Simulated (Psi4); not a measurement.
**Si2H5OF (SMILES O[SiH](F)[SiH3]): levels of theory compared**

Wanted: a comparison of 4 runs (HF/6-31G*, MP2/6-31G*, CCSD/6-31G*, CCSD(T)/6-31G*) of Si2H5OF. 

The results are computed with Psi4 1.11.

## 1. The molecule

Si2H5OF: 9 atoms, total charge 0, spin state singlet. SMILES: `O[SiH](F)[SiH3]`. The Si4–H9 distance was set to 1.709 Å, away from the relaxed value.

Bond lengths: O1–Si2 1.636 Å, Si2–F3 1.603 Å, Si2–Si4 2.339 Å, O1–H5 0.959 Å, Si2–H6 1.488 Å, Si4–H7 1.487 Å, Si4–H8 1.487 Å. Angles: O1–Si2–F3 110.2°, O1–Si2–Si4 106.9°, F3–Si2–Si4 109.3°, O1–Si2–H6 110.6°, F3–Si2–H6 105.0°, Si4–Si2–H6 114.9°, Si2–O1–H5 118.9°, Si2–Si4–H7 109.6°, Si2–Si4–H8 109.5°, H7–Si4–H8 108.8°. A long bond or contact: Si4–H9 1.709 Å.

## 2. Energy and forces at HF/6-31G(d) (spherical functions) (run 1)

Contents of calc.py:

```python
import psi4

psi4.set_memory('2200 MB')
psi4.set_num_threads(1)
psi4.set_output_file('fh5osi2.out', False)

molecule = psi4.geometry("""
0 1
O
Si 1 1.636065
F 2 1.60331 1 110.15924
Si 2 2.339006 3 109.29643 1 -117.16473
H 1 0.958823 2 118.86173 3 71.48264
H 2 1.48798 3 105.01799 1 119.06696
H 4 1.487226 2 109.58651 6 59.96519
H 4 1.487017 7 108.82201 2 119.66221
H 4 1.709 8 109.40302 7 -119.32437
symmetry c1
no_reorient
no_com
""")

psi4.set_options({
    'basis': '6-31G*',
    'reference': 'rhf',
    'puream': True,
    'e_convergence': 1e-09,
    'd_convergence': 1e-08,
    'scf_type': 'pk',
})

e_tot, wfn = psi4.gradient('scf', return_wfn=True)
psi4.oeprop(wfn, 'LOWDIN_CHARGES', 'MAYER_INDICES', 'WIBERG_LOWDIN_INDICES')
print('gradient / Eh bohr^-1')
print(e_tot.np.round(6))
print(f'energy = {wfn.energy():.10f} Eh')
for k, v in sorted(psi4.core.scalar_variables().items()):
    print(f'{k:45s} {v:18.10f}')
```

Run with:

```bash
python calc.py
```

fh5osi2.out:

```text
[...]
  Running in c1 symmetry.
[...]
  Nuclear repulsion =  226.960609881574698
[...]
  Multiplicity = 1
[...]
  Nalpha       = 25
  Nbeta        = 25
[...]
    Number of basis functions: 74
[...]
   @RHF iter   1:  -755.00992817104361   -1.02783e+00   6.51804e-03 ADIIS/DIIS
[...]
   @RHF iter  11:  -755.12221664180902   -3.63798e-12   5.24745e-09 DIIS
[...]
    Orbital Energies [Eh]
    ---------------------
    Doubly Occupied:
       1A    -68.827292     2A    -68.769734     3A    -26.281462
       4A    -20.577490     5A     -6.179608     6A     -6.133321
       7A     -4.287008     8A     -4.285850     9A     -4.284866
      10A     -4.238637    11A     -4.238377    12A     -4.238114
      13A     -1.578815    14A     -1.358739    15A     -0.792030
      16A     -0.712434    17A     -0.709544    18A     -0.662936
      19A     -0.655453    20A     -0.601642    21A     -0.543539
      22A     -0.514517    23A     -0.491438    24A     -0.459891
      25A     -0.410850
[...]
  @RHF Final Energy:  -755.12221664180902
   => Energetics <=
    Nuclear Repulsion Energy =            226.9606098815746975
    One-Electron Energy =               -1500.4984771647759771
    Two-Electron Energy =                 518.4156506413921761
    Total Energy =                       -755.1222166418090183
[...]
 Multipole Moments:
 ------------------------------------------------------------------------------------
     Multipole            Electronic (a.u.)      Nuclear  (a.u.)        Total (a.u.)
 ------------------------------------------------------------------------------------
 L = 1.  Multiply by 2.5417464519 to convert [e a0] to [Debye]
 Dipole X            :         -3.2869466            2.6045647           -0.6823819
 Dipole Y            :         -4.7260619            5.1212066            0.3951448
 Dipole Z            :         -0.2682685            0.0951415           -0.1731269
 Magnitude           :                                                    0.8073149
[...]
  -Total Gradient:
     Atom            X                  Y                   Z
    ------   -----------------  -----------------  -----------------
       1        0.012058440402     0.003337119579     0.006624628915
       2        0.000907294461     0.000648981313    -0.003960747483
       3        0.000473872718    -0.001877849387     0.001344815529
       4       -0.039787514441     0.020781962224     0.017550742405
       5       -0.010212851598    -0.002841757487    -0.004918045534
       6       -0.005095805240     0.001357719573     0.002083946403
       7       -0.001555731828     0.000044134769     0.004681467662
       8       -0.001614654934     0.004570991064    -0.000989015296
       9        0.044826950468    -0.026021301649    -0.022417792601
[...]
```

On the terminal:

```text
gradient / Eh bohr^-1
[[ 1.2058e-02  3.3370e-03  6.6250e-03]
 [ 9.0700e-04  6.4900e-04 -3.9610e-03]
 [ 4.7400e-04 -1.8780e-03  1.3450e-03]
 [-3.9788e-02  2.0782e-02  1.7551e-02]
 [-1.0213e-02 -2.8420e-03 -4.9180e-03]
 [-5.0960e-03  1.3580e-03  2.0840e-03]
 [-1.5560e-03  4.4000e-05  4.6810e-03]
 [-1.6150e-03  4.5710e-03 -9.8900e-04]
 [ 4.4827e-02 -2.6021e-02 -2.2418e-02]]
energy = -755.1222166418 Eh
CURRENT ENERGY                                   -755.1222166418
CURRENT REFERENCE ENERGY                         -755.1222166418
DD SOLVATION ENERGY                                 0.0000000000
HF KINETIC ENERGY                                 755.0773229010
HF POTENTIAL ENERGY                             -1510.1995395428
HF TOTAL ENERGY                                  -755.1222166418
HF VIRIAL RATIO                                     2.0000594558
NUCLEAR REPULSION ENERGY                          226.9606098816
ONE-ELECTRON ENERGY                             -1500.4984771648
PCM POLARIZATION ENERGY                             0.0000000000
PE ENERGY                                           0.0000000000
SCF ITERATION ENERGY                             -755.1222166418
SCF ITERATIONS                                     11.0000000000
SCF TOTAL ENERGY                                 -755.1222166418
TWO-ELECTRON ENERGY                               518.4156506414
```

It took 14 s on 1 thread of Intel Xeon Platinum 8175M at 2.50GHz (Skylake/Cascade Lake), shared host; peak memory 0.24 GiB.

## 3. A single-point energy at MP2/6-31G(d) (spherical functions) (run 2)

Contents of job.inp:

```
memory 2.2 GB

molecule mol {
  0 1
  O     -0.505408    -0.768958     1.658927
  Si    -0.944408    -0.318758     0.148527
  F     -1.888508     0.975642     0.210227
  Si     1.022092     0.212942    -1.000873
  H     -1.163408    -1.163758     2.233827
  H     -1.777508    -1.373558    -0.489773
  H      0.685792     0.702442    -2.364373
  H      1.868792    -1.003358    -1.123073
  H      1.887800     1.425600    -0.163800
  symmetry c1
  no_reorient
  no_com
}

set puream true
set e_convergence 1e-09
set d_convergence 1e-08
set scf_type pk
set num_frozen_docc 12
set mp2_type conv

result = energy("mp2/6-31G*")
```

Run with:

```bash
psi4 -n 1 job.inp job.out
```

job.out:

```text
[...]
  Running in c1 symmetry.
[...]
  Nuclear repulsion =  226.960616980602964
[...]
  Multiplicity = 1
[...]
  Nalpha       = 25
  Nbeta        = 25
[...]
    Number of basis functions: 74
[...]
   @RHF iter   1:  -755.00992817271208   -1.02783e+00   6.51804e-03 DIIS/ADIIS
[...]
   @RHF iter  11:  -755.12221664833851   -4.77485e-12   5.24744e-09 DIIS
[...]
    Orbital Energies [Eh]
    ---------------------
    Doubly Occupied:
       1A    -68.827292     2A    -68.769734     3A    -26.281462
       4A    -20.577490     5A     -6.179608     6A     -6.133321
       7A     -4.287008     8A     -4.285850     9A     -4.284866
      10A     -4.238637    11A     -4.238377    12A     -4.238114
      13A     -1.578815    14A     -1.358739    15A     -0.792030
      16A     -0.712434    17A     -0.709544    18A     -0.662936
      19A     -0.655453    20A     -0.601642    21A     -0.543539
      22A     -0.514517    23A     -0.491438    24A     -0.459891
      25A     -0.410850
[...]
  @RHF Final Energy:  -755.12221664833851
   => Energetics <=
    Nuclear Repulsion Energy =            226.9606169806029641
    One-Electron Energy =               -1500.4984910687949196
    Two-Electron Energy =                 518.4156574398534758
    Total Energy =                       -755.1222166483385081
[...]
 Multipole Moments:
 ------------------------------------------------------------------------------------
     Multipole            Electronic (a.u.)      Nuclear  (a.u.)        Total (a.u.)
 ------------------------------------------------------------------------------------
 L = 1.  Multiply by 2.5417464519 to convert [e a0] to [Debye]
 Dipole X            :         34.5728563          -34.8669437           -0.2940874
 Dipole Y            :         -0.2495519           -0.5006678           -0.7502197
 Dipole Z            :         -2.4515151            2.5009070            0.0493919
 Magnitude           :                                                    0.8073144
[...]
	SCS-MP2 Total Energy (a.u.)        :  -755.62284751630045
	SOS-MP2 Total Energy (a.u.)        :  -755.58097177528475
	SCSN-MP2 Total Energy (a.u.)       :  -755.34332056090102
[...]
	SOS-PI-MP2 Total Energy (a.u.)     :  -755.65743096310916
[...]
	MP2 Total Energy (a.u.)            :  -755.63013981050733
[...]
```

It took 10 s on 1 thread of Intel Xeon Platinum 8175M at 2.50GHz (Skylake/Cascade Lake), shared host; peak memory 0.31 GiB.

Run 3 isn't shown in full; the table further down has it.

## 4. A single-point energy at CCSD(T)/6-31G(d) (spherical functions) (run 4)

Contents of fh5osi2.xyz:

```xyz
9
FH5OSi2
O     -0.505408    -0.768958     1.658927
Si    -0.944408    -0.318758     0.148527
F     -1.888508     0.975642     0.210227
Si     1.022092     0.212942    -1.000873
H     -1.163408    -1.163758     2.233827
H     -1.777508    -1.373558    -0.489773
H      0.685792     0.702442    -2.364373
H      1.868792    -1.003358    -1.123073
H      1.887800     1.425600    -0.163800
```

Contents of job.py:

```python
import psi4

psi4.set_memory('2200 MB')
psi4.set_num_threads(1)
psi4.core.set_output_file('run.log', False)

with open('fh5osi2.xyz') as f:
    atoms = ''.join(f.readlines()[2:])
mol = psi4.geometry('0 1\n' + atoms + 'symmetry c1')

psi4.set_options({
    'basis': '6-31G*',
    'puream': True,
    'e_convergence': 1e-09,
    'd_convergence': 1e-08,
    'scf_type': 'pk',
    'num_frozen_docc': 12,
})

e_tot = psi4.energy("ccsd(t)")
print(f'total energy {e_tot:.8f} hartree = {e_tot * 27.211386:.5f} eV')
```

Run with:

```bash
python job.py
```

run.log:

```text
[...]
  Running in c1 symmetry.
[...]
  Nuclear repulsion =  226.960616980602964
[...]
  Multiplicity = 1
[...]
  Nalpha       = 25
  Nbeta        = 25
[...]
    Number of basis functions: 74
[...]
   @RHF iter   1:  -755.00992817271208   -1.02783e+00   6.51804e-03 ADIIS/DIIS
[...]
   @RHF iter  11:  -755.12221664833896   -4.77485e-12   5.24744e-09 DIIS
[...]
    Orbital Energies [Eh]
    ---------------------
    Doubly Occupied:
       1A    -68.827292     2A    -68.769734     3A    -26.281462
       4A    -20.577490     5A     -6.179608     6A     -6.133321
       7A     -4.287008     8A     -4.285850     9A     -4.284866
      10A     -4.238637    11A     -4.238377    12A     -4.238114
      13A     -1.578815    14A     -1.358739    15A     -0.792030
      16A     -0.712434    17A     -0.709544    18A     -0.662936
      19A     -0.655453    20A     -0.601642    21A     -0.543539
      22A     -0.514517    23A     -0.491438    24A     -0.459891
      25A     -0.410850
[...]
  @RHF Final Energy:  -755.12221664833896
   => Energetics <=
    Nuclear Repulsion Energy =            226.9606169806029641
    One-Electron Energy =               -1500.4984910687971933
    Two-Electron Energy =                 518.4156574398552948
    Total Energy =                       -755.1222166483389628
[...]
 Multipole Moments:
 ------------------------------------------------------------------------------------
     Multipole            Electronic (a.u.)      Nuclear  (a.u.)        Total (a.u.)
 ------------------------------------------------------------------------------------
 L = 1.  Multiply by 2.5417464519 to convert [e a0] to [Debye]
 Dipole X            :         -5.0737629            4.7796756           -0.2940874
 Dipole Y            :          1.5736348           -2.3238545           -0.7502197
 Dipole Z            :          2.2343318           -2.1849400            0.0493919
 Magnitude           :                                                    0.8073144
[...]
      * MP2 total energy                      = -755.630139810506307
[...]
      * CCSD total energy                     = -755.667978762630128
[...]
      * CCSD(T) total energy                  = -755.678731424375655
```

On the terminal:

```text
total energy -755.67873142 hartree = -20563.06565 eV
```

Run time: 35 s. Hardware: 1 thread of Intel Xeon Platinum 8175M at 2.50GHz (Skylake/Cascade Lake), shared host; peak memory 0.39 GiB.

## 5. The series

```
run                                 level      task  frozen core orbitals  energy (Eh)  HOMO energy (eV)  LUMO energy (eV)  HOMO–LUMO gap (eV)  wall time
  1       HF/6-31G* (spherical functions)  gradient                     0  -755.122217            -11.18              3.18               14.36       14 s
  2      MP2/6-31G* (spherical functions)    energy                    12  -755.630140            -11.18              3.18               14.36       10 s
  3     CCSD/6-31G* (spherical functions)    energy                    12  -755.667979            -11.18              3.18               14.36       27 s
  4  CCSD(T)/6-31G* (spherical functions)    energy                    12  -755.678731            -11.18              3.18               14.36       35 s
```

## 6. Outcome

```
                                           quantity          value
                                run 4: total energy  -755.67873 Eh
         run 4: HOMO energy (Hartree–Fock orbitals)      -11.18 eV
         run 4: LUMO energy (Hartree–Fock orbitals)        3.18 eV
       run 4: HOMO–LUMO gap (Hartree–Fock orbitals)       14.36 eV
run 4: correlation energy (12 core orbitals frozen)     -556.5 mEh
                              run 4: (T) correction     -10.75 mEh
                               run 4: T1 diagnostic          0.014
```

Below the HF energy at the same shape and in the same basis (6-31G*): MP2 -507.9 mEh; CCSD -545.8 mEh; CCSD(T) -556.5 mEh. All runs together took 86 s, the longest 35 s.
